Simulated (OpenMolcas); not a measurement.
# UHF/ANO-R1 (sfX2C, RICD fitting, scramble 0.25) run of CH7GaSi (SMILES [CH3][GaH][SiH3])

Wanted: the energy along one coordinate of CH7GaSi. 

The results are computed with OpenMolcas 26.06.

4 further runs of the same task are left out: 4 set aside as unsound or not needed.

### Step 1. The molecule

CH7GaSi has 10 atoms, charge 0, and is taken as a singlet. As SMILES, `[CH3][GaH][SiH3]`. The coordinates come from a PBE0-D4/def2-TZVP relaxation.

Bond lengths: C1–Ga2 1.971 Å, Ga2–Si3 2.419 Å, C1–H4 1.090 Å, C1–H5 1.094 Å, C1–H6 1.093 Å, Ga2–H7 1.578 Å, Si3–H8 1.492 Å, Si3–H9 1.489 Å, Si3–H10 1.492 Å. Some angles: C1–Ga2–Si3 120.8°, C1–Ga2–H7 118.1°, Si3–Ga2–H7 121.0°, Ga2–C1–H4 113.1°, Ga2–C1–H5 109.2°, Ga2–C1–H6 110.1°, Ga2–Si3–H8 110.2°, Ga2–Si3–H9 114.2°, Ga2–Si3–H10 110.2°, H4–C1–H5 108.5°.

### Step 2. The energy along one coordinate at UHF/ANO-R1 (sfX2C, RICD fitting, scramble 0.25)

point1.xyz

```xyz
10
R = 4.477
C     -0.611936     2.975790     1.859627
Ga     1.072864     2.240990     2.572127
Si     1.298064    -0.123610     3.029527
H     -1.412936     2.238290     1.808427
H     -0.435636     3.367090     0.852827
H     -0.942836     3.818190     2.473127
H      2.270964     3.236290     2.824827
H      0.531000    -2.496200    -0.688800
H      2.636364    -0.519210     3.548527
H      0.279664    -0.553410     4.032127
```

job.input

```
&GATEWAY
 COORD=point1.xyz
 BASIS=ANO-R1
 GROUP=NoSym
 RICD

&SEWARD

&SCF
 UHF
 SCRAMBLE=0.25
 PRORBITALS=0
>>> ForEach K in (1, 2, 3, 4, 5, 6, 7, 8, 9)

&GATEWAY
 COORD=$CurrDir/point$K.xyz
 BASIS=ANO-R1
 GROUP=NoSym
 RICD

&SEWARD

&SCF
 UHF
 PRORBITALS=0
 FILEORB=$Project.UhfOrb
>>> EndDo
```

The run is started by

```sh
$ export MOLCAS_MEM=1860
$ pymolcas job.input > job.log
```

Output:

```text
--- Start Module: gateway ---
[...]
--- Stop Module: gateway /rc=_RC_ALL_IS_WELL_ ---
[...]
      Basis functions          106
[...]
       Convergence after  31 Iterations
[...]
::    Total SCF energy                              -2273.6285559020
[...]
--- Start Module: seward ---
[...]
--- Stop Module: seward /rc=_RC_ALL_IS_WELL_ ---
[...]
--- Start Module: scf ---
[...]
       Convergence after   8 Iterations
[...]
::    Total SCF energy                              -2273.7361420315
[...]
      Total spin, S                                    -0.0000000000
[...]
      Total electronic charge=   58.000000
      Total            charge=   -0.000000
[...]
      Dipole Moment (debye):
      Origin of the operator (angstrom)=    0.3807    0.0428    0.0010
                   X= -5.5066E-01               Y=  3.6643E-01               Z= -4.4192E-01           Total=  7.9548E-01
      Quadrupole Moment (debye*angstrom):
[...]
--- Stop Module: scf /rc=_RC_ALL_IS_WELL_ ---
[...]
```

Run time: 98 s. Hardware: 1 thread of Intel Xeon 6975P-C (Granite Rapids), shared host; peak memory 0.16 GiB.

The scan, from its lowest point:

```
H8–Si3 (Å)  energy (kJ/mol)
     4.477            304.2
     3.582            301.3
     2.985            291.3
     2.537            261.4
     2.164            183.2
     1.866             81.0
     1.642             18.5
     1.492              0.0
     1.343             21.8
```

### Step 3. Outcome

At UHF/ANO-R1 (sfX2C, RICD fitting, scramble 0.25):

| quantity | value |
| --- | --- |
| lowest energy of the scan | -2273.74444 Eh |
